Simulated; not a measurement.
# SiTe6: from a guess to a relaxed structure, part 2 of 3

Where does this trial cell of SiTe6 go when cell and atoms are let free?

DFT PBE, scalar-relativistic, plane waves, PAW. Earlier steps stand in the parts before.

## 3. A loose first relaxation

input.yaml

```yaml
crystal:
  lattice:
    - [5.94027661, 0.0, 0.0]
    - [0.0, 5.94027661, 0.0]
    - [0.0, 0.0, 5.94027661]
  atoms:
    - { symbol: Si, position: [0.0, 0.0, 0.0] }
    - { symbol: Te, position: [0.207, 0.5, 0.5] }
    - { symbol: Te, position: [0.5, 0.207, 0.5] }
    - { symbol: Te, position: [0.793, 0.5, 0.5] }
    - { symbol: Te, position: [0.5, 0.793, 0.5] }
    - { symbol: Te, position: [0.5, 0.5, 0.207] }
    - { symbol: Te, position: [0.5, 0.5, 0.793] }
basis:
  ecutwfc: 420
kpoints:
  mp_grid: { grid: [4, 4, 4] }
hamiltonian:
  xc: pbe
scf:
  occupations: { method: gaussian, width: 0.1 }
  lower_state_search: "off"
output:
  forces: true
  stress: true
  eigenvalues: true
relax:
  adjacent_minimum: "off"
  f_tol: 0.04
  max_steps: 70
  cell: { stress_tol: 0.4 }
```

Started as:

```console
$ dft run input.yaml --threads 1 --pin off --max-ram 2048MiB --backend cpu --events-out ev --progress --plain --runs-dir out
```

What it wrote:

```text
Warning: RAYON_NUM_THREADS=1 ignored (pool sized by the plan → 1); use --threads N
Engine: dft, aarch64-unknown-linux-gnu
Pseudopotentials: kind: paw
Pseudopotential: Si, paw, valence charge 4, recommended cutoff 420 eV (normal), Si.paw
Pseudopotential: Te, paw, valence charge 16, recommended cutoff 420 eV (normal), Te.paw
Functional definition: PBE
  parameter kappa = 0.804
  parameter beta = 0.06672455060314922
  exchange = pbe_x(kappa = kappa, mu = beta*pi^2/3)
  correlation = pbe_c(beta = beta)
Crystal: 7 atoms, lattice volume = 209.614 Å³
Basis set: ecut = 420 eV, 4067 PW (Γ), exchange–correlation on 80×80×80 points (8 copies of the dense FFT grid, shifted against one another)
Bands: 60, of which v1, the nominal top of the filled ones, is band 50 counted from 1 (49 counted from 0)
Symmetry: 48 space group operations
Space group: Pm-3m (ITA 221), of the structure as read, at distance tolerance 5.9e-5 Å
k-points: 10 of 64
Non-local potential: Si, projectors of the file, l = 0: 2, l = 1: 2, l = 2: 2
Non-local potential: Te, projectors of the file, l = 0: 2, l = 1: 2, l = 2: 2, l = 3: 2
PAW form: soft (Blöchl's): semilocal exchange-correlation on the pseudo side does not see the compensation charge
PAW one-centre angular grid: Si, 110 points (default); XC on 64 Gauss nodes
PAW one-centre angular grid: Te, 590 points (default); XC on 64 Gauss nodes
Initial density: superposition of atomic densities (neutral atoms: chi_scale 0, normalization atom), corrected by the library's trained network
Initial wavefunctions: pseudopotential atomic-orbital guess
Functional: x = pbe(κ = 0.804, μ = 0.2195149727645171), c = pbe(β = 0.06672455060314922)
SCF iter   1: F=—  HF=-42487.725914 eV  |F-HF|=—  |Δ(HF+E_count)|=         —  Δρ=4.73e-2  dr2=2.94e1  ethr=1.77e-3  ⟨swp⟩=8.4  Hψ=2720  notcnv=0  defer=2
preconditioner: auto → LDOS  [metal: Δε(μ)=0.083 eV  Ē_g=9.015 eV  σ=0.100 eV  W_gap=0.43  n_scr=56 (ndim 8)  ℏωp=15.8 eV  f_vac=0.119  D(μ)=5.62/eV (n_scr^D=32)  β→1.0]
SCF iter   2: F=—  HF=-42486.900881 eV  |F-HF|=—  |Δ(HF+E_count)|=   8.25e-1  Δρ=3.50e-2  dr2=1.62e1  ethr=1.77e-3  ⟨swp⟩=6.0  Hψ=1579  notcnv=0  defer=29
SCF iter   3: F=—  HF=-42484.707566 eV  |F-HF|=—  |Δ(HF+E_count)|=    2.19e0  Δρ=1.03e-2  dr2=8.76e-1  ethr=1.77e-3  ⟨swp⟩=5.0  Hψ=1444  notcnv=0  defer=32
SCF iter   4: F=—  HF=-42484.585141 eV  |F-HF|=—  |Δ(HF+E_count)|=   1.22e-1  Δρ=3.55e-3  dr2=7.71e-2  ethr=8.76e-4  ⟨swp⟩=2.2  Hψ=746  notcnv=0  defer=32
SCF iter   5: F=—  HF=-42484.577240 eV  |F-HF|=—  |Δ(HF+E_count)|=   7.90e-3  Δρ=1.46e-3  dr2=9.01e-3  ethr=7.71e-5  ⟨swp⟩=2.0  Hψ=667  notcnv=0  defer=32
SCF iter   6: F=—  HF=-42484.578427 eV  |F-HF|=—  |Δ(HF+E_count)|=   1.19e-3  Δρ=9.53e-4  dr2=8.26e-3  ethr=9.01e-6  ⟨swp⟩=2.1  Hψ=1081  notcnv=0  defer=32
SCF iter   7: F=—  HF=-42484.577867 eV  |F-HF|=—  |Δ(HF+E_count)|=   5.59e-4  Δρ=5.05e-4  dr2=2.52e-3  ethr=8.26e-6  ⟨swp⟩=2.1  Hψ=688  notcnv=0  defer=32
SCF iter   8: F=—  HF=-42484.577783 eV  |F-HF|=—  |Δ(HF+E_count)|=   8.45e-5  Δρ=3.45e-4  dr2=1.33e-3  ethr=2.52e-6  ⟨swp⟩=1.0  Hψ=568  notcnv=0  defer=32
SCF iter   9: F=—  HF=-42484.577677 eV  |F-HF|=—  |Δ(HF+E_count)|=   1.05e-4  Δρ=8.04e-5  dr2=6.29e-5  ethr=1.33e-6  ⟨swp⟩=1.5  Hψ=576  notcnv=0  defer=32
SCF iter  10: F=—  HF=-42484.577595 eV  |F-HF|=—  |Δ(HF+E_count)|=   8.21e-5  Δρ=2.93e-5  dr2=1.03e-5  ethr=6.29e-8  ⟨swp⟩=1.5  Hψ=609  notcnv=0  defer=32
SCF iter  11: F=-42484.577595 eV  HF=-42484.577595 eV  |F-HF|=5.15e-8  |Δ(HF+E_count)|=   6.95e-7  Δρ=2.79e-6  dr2=6.24e-8  ethr=1.00e-10  ⟨swp⟩=14.2  Hψ=3023  notcnv=0
SCF 1 converged in 11 iterations: F = -42484.577595 eV  dr2 = 6.24e-8
relax step   1: F+E_penalty+E_count = -42484.57759455 eV  Δ(F+E_penalty+E_count) = +0.000e0 eV  max|allowed force component| = 1.306e1 eV/Å  Δτ_max = 0.0000 Å  P = +64.234 GPa  Ω = 209.614 Å³  (11 SCF iters, dr2 threshold 1.00e-7 eV, accepted)
Crystal: 7 atoms, lattice volume = 241.766 Å³
Basis set: ecut = 420 eV, 4729 PW (Γ), exchange–correlation on 80×80×80 points (8 copies of the dense FFT grid, shifted against one another)
Initial density: handed on by an earlier stage of this run
Initial wavefunctions: those handed on with the density
iter 1 solved again at ethr=1.59e-3 eV; its pass at ethr=3.10e-3 eV (dr2=1.59e0 eV) is discarded
SCF iter   1: F=—  HF=-42497.351564 eV  |F-HF|=—  |Δ(HF+E_count)|=         —  Δρ=1.43e-2  dr2=1.61e0  ethr=1.59e-3  ⟨swp⟩=1.0  Hψ=3291  notcnv=0
preconditioner: auto → LDOS  [metal: Δε(μ)=0.048 eV  Ē_g=8.537 eV  σ=0.100 eV  W_gap=0.26  n_scr=56 (ndim 8)  ℏωp=14.7 eV  f_vac=0.095  D(μ)=9.79/eV (n_scr^D=80)  β→1.0]
SCF iter   2: F=—  HF=-42497.279893 eV  |F-HF|=—  |Δ(HF+E_count)|=   7.17e-2  Δρ=8.01e-3  dr2=3.88e-1  ethr=1.59e-3  ⟨swp⟩=4.1  Hψ=1304  notcnv=0
SCF iter   3: F=—  HF=-42497.254927 eV  |F-HF|=—  |Δ(HF+E_count)|=   2.50e-2  Δρ=5.77e-3  dr2=1.61e-1  ethr=3.88e-4  ⟨swp⟩=3.1  Hψ=1306  notcnv=0  defer=24
SCF iter   4: F=—  HF=-42497.217136 eV  |F-HF|=—  |Δ(HF+E_count)|=   3.78e-2  Δρ=8.36e-4  dr2=3.88e-3  ethr=1.61e-4  ⟨swp⟩=2.0  Hψ=1150  notcnv=0  defer=27
SCF iter   5: F=—  HF=-42497.218548 eV  |F-HF|=—  |Δ(HF+E_count)|=   1.41e-3  Δρ=3.18e-4  dr2=1.11e-3  ethr=3.88e-6  ⟨swp⟩=2.0  Hψ=703  notcnv=0  defer=27
SCF iter   6: F=—  HF=-42497.218566 eV  |F-HF|=—  |Δ(HF+E_count)|=   1.85e-5  Δρ=5.76e-5  dr2=1.87e-5  ethr=1.11e-6  ⟨swp⟩=2.0  Hψ=679  notcnv=0  defer=27
SCF iter   7: F=—  HF=-42497.218544 eV  |F-HF|=—  |Δ(HF+E_count)|=   2.21e-5  Δρ=1.91e-5  dr2=1.34e-6  ethr=1.87e-8  ⟨swp⟩=3.0  Hψ=1124  notcnv=0  defer=27
SCF iter   8: F=-42497.218545 eV  HF=-42497.218545 eV  |F-HF|=4.90e-8  |Δ(HF+E_count)|=   5.86e-7  Δρ=5.99e-6  dr2=1.53e-7  ethr=7.00e-10  ⟨swp⟩=11.5  Hψ=2571  notcnv=0
the search or the solves at the SCF's close seem to have found levels that the self-consistency loop had missed (the run counts 1). By its estimate they hold under 1e-12 electrons; where the run keeps them, the occupations were computed again with them
SCF 2 converged in 8 iterations: F = -42497.218545 eV  dr2 = 1.53e-7
relax step   2: F+E_penalty+E_count = -42497.21854490 eV  Δ(F+E_penalty+E_count) = -1.264e1 eV  max|allowed force component| = 3.900e0 eV/Å  Δτ_max = 0.1491 Å  P = +33.278 GPa  Ω = 241.766 Å³  energy of the carried Pulay correction = -7.588e-3 eV  (8 SCF iters, dr2 threshold 7.00e-7 eV, accepted)
Crystal: 7 atoms, lattice volume = 269.467 Å³
Basis set: ecut = 420 eV, 5257 PW (Γ), exchange–correlation on 80×80×80 points (8 copies of the dense FFT grid, shifted against one another)
iter 1 solved again at ethr=6.99e-4 eV; its pass at ethr=3.10e-3 eV (dr2=6.99e-1 eV) is discarded
SCF iter   1: F=—  HF=-42501.997582 eV  |F-HF|=—  |Δ(HF+E_count)|=         —  Δρ=6.77e-3  dr2=7.08e-1  ethr=6.99e-4  ⟨swp⟩=1.1  Hψ=3135  notcnv=0
preconditioner: auto → LDOS  [metal: Δε(μ)=0.027 eV  Ē_g=8.059 eV  σ=0.100 eV  W_gap=0.15  n_scr=56 (ndim 8)  ℏωp=14.0 eV  f_vac=0.159  D(μ)=15.10/eV (n_scr^D=146)  β→1.0]
SCF iter   2: F=—  HF=-42501.955189 eV  |F-HF|=—  |Δ(HF+E_count)|=   4.24e-2  Δρ=2.79e-3  dr2=1.15e-1  ethr=6.99e-4  ⟨swp⟩=2.0  Hψ=643  notcnv=0  defer=1
SCF iter   3: F=—  HF=-42501.956716 eV  |F-HF|=—  |Δ(HF+E_count)|=   1.53e-3  Δρ=2.01e-3  dr2=1.89e-2  ethr=1.15e-4  ⟨swp⟩=2.7  Hψ=1132  notcnv=0  defer=1
SCF iter   4: F=—  HF=-42501.953063 eV  |F-HF|=—  |Δ(HF+E_count)|=   3.65e-3  Δρ=6.21e-4  dr2=2.47e-3  ethr=1.89e-5  ⟨swp⟩=2.0  Hψ=1136  notcnv=0  defer=1
SCF iter   5: F=—  HF=-42501.953108 eV  |F-HF|=—  |Δ(HF+E_count)|=   4.41e-5  Δρ=2.01e-4  dr2=3.43e-4  ethr=2.47e-6  ⟨swp⟩=3.0  Hψ=1126  notcnv=0  defer=1
SCF iter   6: F=—  HF=-42501.953152 eV  |F-HF|=—  |Δ(HF+E_count)|=   4.40e-5  Δρ=4.84e-5  dr2=2.30e-5  ethr=3.43e-7  ⟨swp⟩=2.0  Hψ=702  notcnv=0  defer=1
SCF iter   7: F=—  HF=-42501.953157 eV  |F-HF|=—  |Δ(HF+E_count)|=   5.39e-6  Δρ=1.44e-5  dr2=8.57e-7  ethr=2.30e-8  ⟨swp⟩=3.0  Hψ=1195  notcnv=0  defer=1
SCF iter   8: F=-42501.953158 eV  HF=-42501.953158 eV  |F-HF|=1.06e-7  |Δ(HF+E_count)|=   1.31e-6  Δρ=3.54e-6  dr2=6.24e-8  ethr=7.00e-10  ⟨swp⟩=9.3  Hψ=2414  notcnv=0
SCF 3 converged in 8 iterations: F = -42501.953158 eV  dr2 = 6.24e-8
relax step   3: F+E_penalty+E_count = -42501.95315840 eV  Δ(F+E_penalty+E_count) = -4.735e0 eV  max|allowed force component| = 2.123e0 eV/Å  Δτ_max = 0.0082 Å  P = +20.723 GPa  Ω = 269.467 Å³  energy of the carried Pulay correction = -1.332e-2 eV  (8 SCF iters, dr2 threshold 7.00e-7 eV, accepted)
[... from here on, the SCF cycles and remarks between the steps are left out ...]
relax step   4: F+E_penalty+E_count = -42505.60378896 eV  Δ(F+E_penalty+E_count) = -3.651e0 eV  max|allowed force component| = 7.862e-1 eV/Å  Δτ_max = 0.0103 Å  P = +10.282 GPa  Ω = 307.366 Å³  energy of the carried Pulay correction = -2.018e-2 eV  (9 SCF iters, dr2 threshold 7.00e-7 eV, accepted)
relax step   5: F+E_penalty+E_count = -42507.24740045 eV  Δ(F+E_penalty+E_count) = -1.644e0 eV  max|allowed force component| = 1.973e-1 eV/Å  Δτ_max = 0.0058 Å  P = +2.726 GPa  Ω = 348.655 Å³  energy of the carried Pulay correction = -2.662e-2 eV  (8 SCF iters, dr2 threshold 7.00e-7 eV, accepted)
relax step   6: F+E_penalty+E_count = -42507.39093678 eV  Δ(F+E_penalty+E_count) = -1.435e-1 eV  max|allowed force component| = 4.495e-2 eV/Å  Δτ_max = 0.0020 Å  P = -0.102 GPa  Ω = 366.387 Å³  energy of the carried Pulay correction = -2.912e-2 eV  (7 SCF iters, dr2 threshold 7.00e-7 eV, accepted)
relax step   7: F+E_penalty+E_count = -42507.39138525 eV  Δ(F+E_penalty+E_count) = -4.485e-4 eV  max|allowed force component| = 3.601e-2 eV/Å  Δτ_max = 0.0005 Å  P = -0.001 GPa  Ω = 365.724 Å³  energy of the carried Pulay correction = -2.903e-2 eV  (6 SCF iters, dr2 threshold 1.26e-7 eV, accepted)
relax step   8: F+E_penalty+E_count = -42508.06607805 eV  Δ(F+E_penalty+E_count) = -6.747e-1 eV  max|allowed force component| = 1.739e-2 eV/Å  Δτ_max = 0.0000 Å  P = +3.149 GPa  Ω = 365.724 Å³  stress off target by 3.15e0 GPa  SCF on the basis re-selected at this cell (its energy is not comparable with the rows above)  (8 SCF iters)
relax step   9: F+E_penalty+E_count = -42508.36095868 eV  Δ(F+E_penalty+E_count) = -2.949e-1 eV  max|allowed force component| = 5.326e-2 eV/Å  Δτ_max = 0.0067 Å  P = +1.666 GPa  Ω = 385.878 Å³  energy of the carried Pulay correction = -1.881e-3 eV  (7 SCF iters, dr2 threshold 7.00e-7 eV, accepted)
relax step  10: F+E_penalty+E_count = -42508.46333718 eV  Δ(F+E_penalty+E_count) = -1.024e-1 eV  max|allowed force component| = 1.590e-1 eV/Å  Δτ_max = 0.0026 Å  P = -0.724 GPa  Ω = 435.059 Å³  energy of the carried Pulay correction = -6.338e-3 eV  (8 SCF iters, dr2 threshold 7.00e-7 eV, accepted)
relax step  11: F+E_penalty+E_count = -42508.50832776 eV  Δ(F+E_penalty+E_count) = -4.499e-2 eV  max|allowed force component| = 4.554e-2 eV/Å  Δτ_max = 0.0032 Å  P = -0.098 GPa  Ω = 419.457 Å³  energy of the carried Pulay correction = -4.946e-3 eV  (7 SCF iters, dr2 threshold 7.00e-7 eV, accepted)
relax step  12: F+E_penalty+E_count = -42508.50945407 eV  Δ(F+E_penalty+E_count) = -1.126e-3 eV  max|allowed force component| = 8.206e-3 eV/Å  Δτ_max = 0.0021 Å  P = -0.017 GPa  Ω = 417.913 Å³  energy of the carried Pulay correction = -4.807e-3 eV  (6 SCF iters, dr2 threshold 1.30e-7 eV, accepted)
Basis set: ecut = 420 eV, 8217 PW (Γ), exchange–correlation on 100×100×100 points (8 copies of the dense FFT grid, shifted against one another)
iter 1 solved again at ethr=3.07e-7 eV; its pass at ethr=3.10e-3 eV (dr2=3.07e-4 eV) is discarded
SCF iter   1: F=—  HF=-42508.491725 eV  |F-HF|=—  |Δ(HF+E_count)|=         —  Δρ=3.18e-4  dr2=2.26e-5  ethr=3.07e-7  ⟨swp⟩=3.4  Hψ=3833  notcnv=0
preconditioner: auto → LDOS  [metal: Δε(μ)=0.012 eV  Ē_g=6.925 eV  σ=0.100 eV  W_gap=0.07  n_scr=80 (ndim 8)  ℏωp=11.5 eV  f_vac=0.352  D(μ)=27.10/eV (n_scr^D=256)  β→1.0]
SCF iter   2: F=—  HF=-42508.513705 eV  |F-HF|=—  |Δ(HF+E_count)|=   2.20e-2  Δρ=2.69e-5  dr2=6.34e-6  ethr=2.26e-8  ⟨swp⟩=3.8  Hψ=1354  notcnv=0
SCF iter   3: F=—  HF=-42508.513507 eV  |F-HF|=—  |Δ(HF+E_count)|=   1.98e-4  Δρ=1.31e-5  dr2=1.77e-6  ethr=6.34e-9  ⟨swp⟩=2.0  Hψ=1123  notcnv=0
SCF iter   4: F=—  HF=-42508.513533 eV  |F-HF|=—  |Δ(HF+E_count)|=   2.55e-5  Δρ=6.80e-6  dr2=8.97e-7  ethr=1.77e-9  ⟨swp⟩=2.0  Hψ=757  notcnv=0
SCF iter   5: F=—  HF=-42508.513534 eV  |F-HF|=—  |Δ(HF+E_count)|=   1.42e-6  Δρ=5.60e-6  dr2=4.35e-7  ethr=8.97e-10  ⟨swp⟩=2.2  Hψ=833  notcnv=0
SCF iter   6: F=—  HF=-42508.513534 eV  |F-HF|=—  |Δ(HF+E_count)|=   7.43e-7  Δρ=3.29e-6  dr2=1.53e-7  ethr=4.35e-10  ⟨swp⟩=2.8  Hψ=1183  notcnv=0
SCF iter   7: F=-42508.513534 eV  HF=-42508.513534 eV  |F-HF|=8.09e-9  |Δ(HF+E_count)|=   9.25e-7  Δρ=3.44e-7  dr2=9.98e-10  ethr=4.48e-12  ⟨swp⟩=6.7  Hψ=2581  notcnv=0
SCF 13 converged in 7 iterations: F = -42508.513534 eV  dr2 = 9.98e-10
relax step  13: F+E_penalty+E_count = -42508.51353446 eV  Δ(F+E_penalty+E_count) = -4.080e-3 eV  max|allowed force component| = 8.301e-3 eV/Å  Δτ_max = 0.0000 Å  P = -0.020 GPa  Ω = 417.913 Å³  stress off target by 2.01e-2 GPa  SCF on the basis re-selected at this cell (its energy is not comparable with the rows above)  (7 SCF iters)
basis re-selected at this cell: Δ(F+E_penalty+E_count) = -4.080e-3 eV, ΔP = -0.004 GPa vs the last step (what re-selecting the basis moved, of the pressure what is left beyond the Pulay correction that the steps carried, after the strain that the cell walked since its last selection, with what the two solves' SCF thresholds leave and, on support functions, any second-order correction that the steps lacked; it is no measure of the basis error at this ecutwfc). The dense FFT grid was sized anew with the basis: this SCF ran on 50×50×50 points, the steps before it on 48×48×48, so part of this shift can come from that change (see relax.cell in the input reference). This SCF's stress stands 2.01e-2 GPa from its target on what of the cell is left free (relax.cell.stress_tol is 4.00e-1 GPa) and its largest allowed force component is 8.30e-3 eV/Å (relax.f_tol is 4.00e-2 eV/Å): within both
SCF converged after 7 iterations
Free energy (F): -42508.513534 eV
Harris-Foulkes:  -42508.513534 eV  (|F-HF|=8.09e-9)
Internal energy: -42508.377738 eV  (E = F + TS)
E sigma→0 (E₀):  -42508.445636 eV
Entropy (-TS):   -0.135796 eV (-19.399 meV/atom)
Fermi energy:    2.469372 eV
--- Per-component energies (eV) ---
  E_band       = -2180.177520
  E_kinetic    = 1110.196952
  E_local      = -15148.521592  (includes V_loc(G=0)·N_el)
  E_nonlocal   = -1836.416043
  E_hartree    = 8314.660465
  E_xc         = -791.201831
  E_vxc        = -657.515608  (∫ρ·V_xc dr)
  E_paw        = -28483.010877  (= ΣΔE_a)
  E_vpaw       = -2277.239302  (= ΣTr[D̂ρ^β])
  E_aug_tail   = -0.001218  (compensation charges beyond the density's cutoff)
  E_ewald      = -5674.083595
  E_smearing   = -0.135796  (= −TS)
  E_closure    = 0.000000  (closes the sum)
  Σ components = -42508.513534   (vs F -42508.513534, Δ=0.00e0)
--- Forces (eV/Å), atoms counted from 1 ---
  atom   1  Si     0.00000000    -0.00000000    -0.00000000
  atom   2  Te    -0.00830093    -0.00000000     0.00000000
  atom   3  Te     0.00000000    -0.00830093     0.00000000
  atom   4  Te     0.00830093     0.00000000    -0.00000000
  atom   5  Te    -0.00000000     0.00830093    -0.00000000
  atom   6  Te     0.00000000     0.00000000    -0.00830093
  atom   7  Te    -0.00000000    -0.00000000     0.00830093
  max |Σ_I F_I| component: 2.68e-17 eV/Å
--- Stress (GPa, compression-positive) ---
       -0.020088       0.000000       0.000000
        0.000000      -0.020088      -0.000000
        0.000000      -0.000000      -0.020088
  P = ⅓ Tr σ = -0.0201 GPa (-0.201 kbar)
--- Band table (eV; the first three rows and the last of 10) ---
  k-point 0: bands = ["-34.7441", "-34.7298", "-34.7298", "-34.6354", "-34.6354", "-34.6354", "-34.6302", "-34.6302", "-34.6302", "-34.6017", "-34.6017", "-34.6017", "-34.5858", "-34.5858", "-34.5858", "-34.5742", "-34.5742", "-34.5742", "-34.5062", "-34.5062", "-34.5053", "-34.5044", "-34.5044", "-34.5044", "-34.4978", "-34.4978", "-34.4967", "-34.4967", "-34.4967", "-34.4921", "-10.4155", "-9.0209", "-9.0209", "-7.5942", "-7.5942", "-7.5942", "-4.3447", "-3.5926", "-0.0701", "-0.0701", "-0.0701", "-0.0303", "-0.0303", "-0.0303", "0.5426", "0.5426", "0.5426", "0.7061", "0.7061", "2.5358", "2.5358", "2.5358", "4.0981", "4.0981", "4.0981", "4.1109", "4.1109", "4.1109", "5.4182", "6.6685"]
  k-point 1: bands = ["-34.7424", "-34.7317", "-34.7298", "-34.6356", "-34.6356", "-34.6349", "-34.6318", "-34.6318", "-34.6302", "-34.6017", "-34.5971", "-34.5971", "-34.5860", "-34.5856", "-34.5856", "-34.5772", "-34.5772", "-34.5742", "-34.5066", "-34.5062", "-34.5053", "-34.5044", "-34.5044", "-34.5024", "-34.4986", "-34.4985", "-34.4978", "-34.4966", "-34.4966", "-34.4911", "-10.3316", "-9.2475", "-9.0208", "-7.5921", "-7.5921", "-7.4488", "-4.3435", "-3.2571", "-0.9462", "-0.5233", "-0.5233", "-0.0285", "0.1310", "0.1310", "0.5264", "0.7066", "0.9512", "1.1048", "1.1048", "2.4952", "2.5305", "2.5305", "3.4650", "3.4650", "4.0983", "4.3888", "4.4008", "4.4008", "5.8205", "6.8822"]
  k-point 2: bands = ["-34.7396", "-34.7347", "-34.7298", "-34.6360", "-34.6360", "-34.6344", "-34.6330", "-34.6330", "-34.6302", "-34.6017", "-34.5911", "-34.5911", "-34.5863", "-34.5841", "-34.5841", "-34.5832", "-34.5832", "-34.5742", "-34.5072", "-34.5062", "-34.5044", "-34.5044", "-34.5037", "-34.5009", "-34.5002", "-34.5000", "-34.4978", "-34.4965", "-34.4965", "-34.4904", "-10.2149", "-9.4801", "-9.0206", "-7.5900", "-7.5900", "-7.3321", "-4.3436", "-2.5024", "-2.0391", "-0.7209", "-0.7209", "-0.0267", "0.1469", "0.1469", "0.5104", "0.7071", "1.0470", "1.7351", "1.7351", "2.4280", "2.5210", "2.5210", "2.8809", "2.8809", "4.0986", "4.4699", "4.4699", "4.6132", "6.7712", "6.8024"]
  k-point 9: bands = ["-34.7346", "-34.7346", "-34.7346", "-34.6457", "-34.6457", "-34.6457", "-34.6185", "-34.6185", "-34.6185", "-34.5963", "-34.5904", "-34.5904", "-34.5904", "-34.5863", "-34.5863", "-34.5863", "-34.5817", "-34.5817", "-34.5094", "-34.5021", "-34.5021", "-34.5020", "-34.5020", "-34.5005", "-34.5005", "-34.5005", "-34.5003", "-34.5003", "-34.5003", "-34.4880", "-9.4773", "-9.4773", "-9.4773", "-9.2430", "-6.5323", "-6.5323", "-4.3404", "-1.8614", "-1.8614", "-1.8614", "-1.1412", "-1.1412", "-1.1412", "1.0379", "1.6426", "1.6426", "1.6426", "2.2629", "2.2629", "2.2629", "2.5229", "2.5229", "2.5229", "2.5622", "2.5622", "2.5622", "6.3104", "6.4990", "6.4990", "7.5687"]
--- Relaxed structure (11 steps of the walk, 11 accepted, 2 SCFs on fresh bases) ---
  F+E_penalty+E_count = -42508.51353446 eV   max|allowed force component| = 8.301e-3 eV/Å   (the final SCF, on the basis selected at the relaxed cell)
  cell:  # Å, volume = 417.9134 Å³
    - [7.476450186422313, 3.5308715647099315e-33, 5.135813185032632e-34]
    - [1.6129663284243093e-33, 7.476450186422313, 9.027796614315166e-34]
    - [2.5679065925163148e-34, 1.159570320683148e-33, 7.476450186422313]
  atoms:
    - { symbol: Si, position: [3.65034237853615e-19, 2.012903083021366e-18, 2.0337621823272863e-18] }
    - { symbol: Te, position: [0.18398658304672758, 0.5, 0.5] }
    - { symbol: Te, position: [0.5, 0.18398658304672758, 0.5] }
    - { symbol: Te, position: [0.8160134169532727, 0.5, 0.5] }
    - { symbol: Te, position: [0.5, 0.8160134169532727, 0.5] }
    - { symbol: Te, position: [0.5, 0.5, 0.18398658304672758] }
    - { symbol: Te, position: [0.5, 0.5, 0.8160134169532727] }
```

Run time: 2.1 min. Hardware: 1 thread of Arm Neoverse V2, shared host; peak memory 0.62 GiB.

The steps of the relaxation:

| step | E - E(step 1) (eV/cell) | largest force component (eV/Å) | pressure (GPa) | volume (Å³) |
| --- | --- | --- | --- | --- |
| 1 | 0.0000 | 13.0615 | 64.23 | 209.61 |
| 2 | -12.6410 | 3.9005 | 33.28 | 241.77 |
| 3 | -17.3756 | 2.1233 | 20.72 | 269.47 |
| 4 | -21.0262 | 0.7862 | 10.28 | 307.37 |
| 5 | -22.6698 | 0.1973 | 2.73 | 348.66 |
| 6 | -22.8133 | 0.0450 | -0.10 | 366.39 |
| 7 | -22.8138 | 0.0360 | 0.00 | 365.72 |
| 8 | -23.4885 | 0.0174 | 3.15 | 365.72 |
| 9 | -23.7834 | 0.0533 | 1.67 | 385.88 |
| 10 | -23.8857 | 0.1590 | -0.72 | 435.06 |
| 11 | -23.9307 | 0.0455 | -0.10 | 419.46 |
| 12 | -23.9319 | 0.0082 | -0.02 | 417.91 |
| 13 | -23.9359 | 0.0083 | -0.02 | 417.91 |

Step 1 is the start. Steps 8, 13 each repeat the geometry before them on a plane-wave basis chosen anew, so the energy can jump there without any move.

|  | before | after | change |
| --- | --- | --- | --- |
| a (Å) | 5.940 | 7.476 | +25.9 % |
| b (Å) | 5.940 | 7.476 | +25.9 % |
| c (Å) | 5.940 | 7.476 | +25.9 % |
| volume (Å³/atom) | 29.94 | 59.70 | +99.4 % |
| shortest distance (Å) | 2.459 | 2.751 | +11.9 % |
| space group (0.01 Å) | Pm-3m | Pm-3m | same |

Forces and stress were held to the start's 48 operations: a distortion of lower symmetry was not tested.

(Continued in part 3 of 3.)
